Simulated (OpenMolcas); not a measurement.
# Rh²⁺ among point charges: CASSCF and CASPT2 levels and susceptibility, part 2 of 2

How does a field of 8 point charges split the states of Rh²⁺, and what χT follows?

OpenMolcas 26.06; ANO-RCC-VDZP, DKH2, active space 7 electrons in 5 orbitals (4d), orbitals: per spin and parity. Surroundings: 8 point charges of -1.2 e arranged as a cube (Oh), 1.97 Å from the ion. Earlier steps stand in the parts before.

### 6 CASPT2: IPEA 0.25, imaginary shift 0.1 (closed shells correlated: 4s 4p)

Contents of a.inp:

```
>>> COPY JOB001 $Project.JobIph
&CASPT2
Multistate=10 1 2 3 4 5 6 7 8 9 10
NoMult
Frozen=8 6
IPEA=0.25
Imaginary=0.1
MaxIter=60
WThr=0.0 0.3 0.05
PrWF=0.5
NoMix
>>> COPY JOB002 $Project.JobIph
&CASPT2
Multistate=40 1 2 3 4 5 6 7 8 9 10 11 12 13 14 15 16 17 18 19 20 21 22
23 24 25 26 27 28 29 30 31 32 33 34 35 36 37 38 39 40
NoMult
Frozen=8 6
IPEA=0.25
Imaginary=0.1
MaxIter=60
WThr=0.0 0.3 0.05
PrWF=0.5
NoMix
```

The program printed:

```text
Orbital specifications:
      -----------------------

      Symmetry species                           1   2
                                                ag  au
      Frozen orbitals                            8   6
      Inactive orbitals                          1   3
      Active orbitals                            5   0
      Secondary orbitals                         7  13
      Deleted orbitals                           0   0
      Number of basis functions                 21  22
Type of calculation                        SS-CASPT2
      Fock operator                              state-specific
      IPEA shift                                 0.25
      Real shift                                 0.00
      Imaginary shift                            0.10
      The input orbitals will be transformed to quasi-canonical
Reference energy:       -4784.8307061457
      E2 (Non-variational):      -0.3308758259
      Shift correction:          -0.0001980236
      E2 (Variational):          -0.3310738495
      Total energy:           -4785.1617799951
      Residual norm:              0.0000007971
      Reference weight:           0.93083
      Contributions to the CASPT2 correlation energy
      Active & Virtual Only:         -0.1367263395
      One Inactive Excited:          -0.1382102271
      Two Inactive Excited:          -0.0559392594
Reference energy:       -4784.7979145465
      E2 (Non-variational):      -0.3306969391
      Shift correction:          -0.0002044525
      E2 (Variational):          -0.3309013916
      Total energy:           -4785.1288159380
      Residual norm:              0.0000005875
      Reference weight:           0.93026
      Contributions to the CASPT2 correlation energy
      Active & Virtual Only:         -0.1367333662
      One Inactive Excited:          -0.1380066219
      Two Inactive Excited:          -0.0559569510
::    CASPT2 Root  1     Total energy:  -4785.16178000
::    CASPT2 Root  2     Total energy:  -4785.12881594
::    CASPT2 Root  3     Total energy:  -4785.12709479
::    CASPT2 Root  4     Total energy:  -4785.12831857
::    CASPT2 Root  5     Total energy:  -4785.10380205
::    CASPT2 Root  6     Total energy:  -4785.10376467
::    CASPT2 Root  7     Total energy:  -4785.10370670
::    CASPT2 Root  8     Total energy:  -4785.06448201
::    CASPT2 Root  9     Total energy:  -4785.06469263
::    CASPT2 Root 10     Total energy:  -4785.06474317
Orbital specifications:
      -----------------------

      Symmetry species                           1   2
                                                ag  au
      Frozen orbitals                            8   6
      Inactive orbitals                          1   3
      Active orbitals                            5   0
      Secondary orbitals                         7  13
      Deleted orbitals                           0   0
      Number of basis functions                 21  22
Type of calculation                        SS-CASPT2
      Fock operator                              state-specific
      IPEA shift                                 0.25
      Real shift                                 0.00
      Imaginary shift                            0.10
      The input orbitals will be transformed to quasi-canonical
Reference energy:       -4784.7546001089
      E2 (Non-variational):      -0.3375455739
      Shift correction:          -0.0002179646
      E2 (Variational):          -0.3377635384
      Total energy:           -4785.0923636473
      Residual norm:              0.0000006905
      Reference weight:           0.92853
      Contributions to the CASPT2 correlation energy
      Active & Virtual Only:         -0.1391821606
      One Inactive Excited:          -0.1410069505
      Two Inactive Excited:          -0.0573564628
Reference energy:       -4784.7546001089
      E2 (Non-variational):      -0.3370803929
      Shift correction:          -0.0002127815
      E2 (Variational):          -0.3372931744
      Total energy:           -4785.0918932833
      Residual norm:              0.0000002077
      Reference weight:           0.92882
      Contributions to the CASPT2 correlation energy
      Active & Virtual Only:         -0.1390954846
      One Inactive Excited:          -0.1406286456
      Two Inactive Excited:          -0.0573562627
::    CASPT2 Root  1     Total energy:  -4785.09236365
::    CASPT2 Root  2     Total energy:  -4785.09189328
::    CASPT2 Root  3     Total energy:  -4785.08929533
::    CASPT2 Root  4     Total energy:  -4785.08913461
::    CASPT2 Root  5     Total energy:  -4785.08919814
::    CASPT2 Root  6     Total energy:  -4785.06962996
::    CASPT2 Root  7     Total energy:  -4785.07119570
::    CASPT2 Root  8     Total energy:  -4785.07144506
::    CASPT2 Root  9     Total energy:  -4785.07146046
::    CASPT2 Root 10     Total energy:  -4785.05888157
::    CASPT2 Root 11     Total energy:  -4785.05849803
::    CASPT2 Root 12     Total energy:  -4785.05897612
::    CASPT2 Root 13     Total energy:  -4785.05593731
::    CASPT2 Root 14     Total energy:  -4785.05462544
::    CASPT2 Root 15     Total energy:  -4785.05594412
::    CASPT2 Root 16     Total energy:  -4785.04752329
::    CASPT2 Root 17     Total energy:  -4785.04807210
::    CASPT2 Root 18     Total energy:  -4785.04294129
::    CASPT2 Root 19     Total energy:  -4785.04258930
::    CASPT2 Root 20     Total energy:  -4785.04294139
::    CASPT2 Root 21     Total energy:  -4785.01972588
::    CASPT2 Root 22     Total energy:  -4785.01966880
::    CASPT2 Root 23     Total energy:  -4785.01968321
::    CASPT2 Root 24     Total energy:  -4785.02311866
::    CASPT2 Root 25     Total energy:  -4785.02413792
::    CASPT2 Root 26     Total energy:  -4785.02276580
::    CASPT2 Root 27     Total energy:  -4784.99433168
::    CASPT2 Root 28     Total energy:  -4784.99438305
::    CASPT2 Root 29     Total energy:  -4785.00141031
::    CASPT2 Root 30     Total energy:  -4784.99745732
```

This run: 5.9 s of run time, 1 thread, shared host.

SS-CASPT2: lowest energy less the reference's lowest, -0.3311 hartree; reference weights 0.923 to 0.931.

Spin-free states, with their symmetry labels:

```csv
state,degeneracy,E (cm-1),free-ion L (%)
4A2,1,0,F (100)
4T2,3,7397,F (100)
4T1,3,12734,F (91)
2E,2,15287,G (71)
2T1,3,15927,G (56)
2T2,3,19843,G (65)
2A1,1,20225,G (100)
4T1,3,21320,P (91)
2T2,3,22605,H (70)
2T1,3,23325,H (55)
2E,2,25016,H (51)
2T1,3,26108,P (55)
2T2,3,30384,D (63)
2T1,3,31185,H (78)
2A2,1,35197,F (100)
2T2,3,36056,F (94)
2E,2,36745,D (40)
2T1,3,39023,F (91)
2E,2,53318,D (98)
2T2,3,54701,D (95)
```

With spin-orbit coupling:

```json
{"E (cm-1)": "0", "Degeneracy": "4", "Label": "Γ8", "2S+1": "4", "g": ""}
{"E (cm-1)": "6710", "Degeneracy": "4", "Label": "Γ8", "2S+1": "4", "g": ""}
{"E (cm-1)": "7270", "Degeneracy": "2", "Label": "Γ6", "2S+1": "4", "g": "1.19 1.19 1.19"}
{"E (cm-1)": "7970", "Degeneracy": "4", "Label": "Γ8", "2S+1": "4", "g": ""}
{"E (cm-1)": "8310", "Degeneracy": "2", "Label": "Γ7", "2S+1": "4", "g": "3.42 3.42 3.42"}
{"E (cm-1)": "11490", "Degeneracy": "2", "Label": "Γ6", "2S+1": "4", "g": "3.01 3.01 3.01"}
{"E (cm-1)": "12610", "Degeneracy": "4", "Label": "Γ8", "2S+1": "4", "g": ""}
{"E (cm-1)": "13710", "Degeneracy": "2", "Label": "Γ7", "2S+1": "4", "g": "1.59 1.59 1.59"}
{"E (cm-1)": "14130", "Degeneracy": "4", "Label": "Γ8", "2S+1": "4", "g": ""}
{"E (cm-1)": "15490", "Degeneracy": "4", "Label": "Γ8", "2S+1": "2", "g": ""}
{"E (cm-1)": "15840", "Degeneracy": "2", "Label": "Γ6", "2S+1": "2", "g": "2.03 2.03 2.03"}
{"E (cm-1)": "16820", "Degeneracy": "4", "Label": "Γ8", "2S+1": "2", "g": ""}
{"E (cm-1)": "20000", "Degeneracy": "4", "Label": "Γ8", "2S+1": "2", "g": ""}
{"E (cm-1)": "20620", "Degeneracy": "2", "Label": "Γ7", "2S+1": "2", "g": "0.62 0.62 0.62"}
{"E (cm-1)": "20990", "Degeneracy": "4", "Label": "Γ8", "2S+1": "4", "g": ""}
{"E (cm-1)": "21060", "Degeneracy": "2", "Label": "Γ6", "2S+1": "2", "g": "0.90 0.90 0.90"}
{"E (cm-1)": "21140", "Degeneracy": "4", "Label": "Γ8", "2S+1": "4", "g": ""}
{"E (cm-1)": "21360", "Degeneracy": "2", "Label": "Γ7", "2S+1": "4", "g": "1.94 1.94 1.94"}
{"E (cm-1)": "22250", "Degeneracy": "2", "Label": "Γ6", "2S+1": "4", "g": "1.69 1.69 1.69"}
{"E (cm-1)": "22950", "Degeneracy": "2", "Label": "Γ7", "2S+1": "2", "g": "1.64 1.64 1.64"}
{"E (cm-1)": "23280", "Degeneracy": "4", "Label": "Γ8", "2S+1": "2", "g": ""}
{"E (cm-1)": "24190", "Degeneracy": "4", "Label": "Γ8", "2S+1": "2", "g": ""}
{"E (cm-1)": "25210", "Degeneracy": "2", "Label": "Γ6", "2S+1": "2", "g": "0.43 0.43 0.43"}
{"E (cm-1)": "25660", "Degeneracy": "4", "Label": "Γ8", "2S+1": "2", "g": ""}
```

Powder χT (cm³ K/mol): 2.71 at 2 K, 2.71 at 5 K, 2.71 at 10 K, 2.71 at 20 K, 2.72 at 50 K, 2.73 at 100 K, 2.75 at 150 K, 2.76 at 200 K, 2.78 at 250 K, 2.79 at 300 K.

A ligand-field fit to the states below 45000 cm-1 gives 10Dq = -7482 cm-1, B = 745 cm-1 and C = 3287 cm-1 (C/B = 4.41), with a deviation of 360 cm-1.

### 7 The methods side by side

A. CASSCF
B. SS-CASPT2, IPEA 0.25, imaginary shift 0.1 (closed shells correlated: 4s 4p)

```csv
method,ground state,first state of that spin (cm-1),first gap with spin-orbit (cm-1),χT at 300 K
A,4A2,4T2 7197,6540.0,2.82
B,4A2,4T2 7397,6713.0,2.79
```

### 8 What came out

What follows sums up all 2 parts.

```
                                            quantity                                                                        value
                                              method  SS-CASPT2, IPEA 0.25, imaginary shift 0.1 (closed shells correlated: 4s 4p)
                              spin-free ground state                                              4A2, 1-fold in its orbital part
first state of the same spin within the active space                                                             4T2 at 7400 cm⁻¹
                                        lowest level                                                                    4-fold Γ8
                                          next level                                                                  6713.0 cm⁻¹
                                         χT at 300 K                                                               2.79 cm³ K/mol
                           effective moment at 300 K                                                                      4.72 μB
```

Cost by method:

```csv
method,time of its own steps,time with the reference
A. CASSCF,16 s,16 s
"B. SS-CASPT2, IPEA 0.25, imaginary shift 0.1, +4s 4p",5.9 s,22 s
```

Times are of one thread on a shared host.

In words: The spin-free ground state (4A2) comes to 100 % from free-ion F terms and keeps the highest spin of the shell. χT at 300 K is 2.79, against 1.88 cm³ K/mol for the spin alone, so orbital moment adds to it. A ligand-field fit to the states below 45000 cm-1 gives 10Dq = -7482 cm-1, B = 745 cm-1 and C = 3287 cm-1 (C/B = 4.41), with a deviation of 360 cm-1. CASPT2 does not keep the components of a term degenerate, and the means are used. The field of point charges can differ much from that of real complexes. With metal d orbitals alone active, the gaps between spin states are rough; where two lie within a few thousand cm-1, their order is open. Point charges carry no covalency, so the field is a model and not that of real ligands.

Of two timed runs behind this, the shorter needed 5.9 s of wall time and the longer 16 s, on one thread (processor not recorded). Launch command: `OMP_NUM_THREADS=1 MOLCAS_MEM=1689 MOLCAS_PROJECT=a pymolcas a.inp > a.log`.
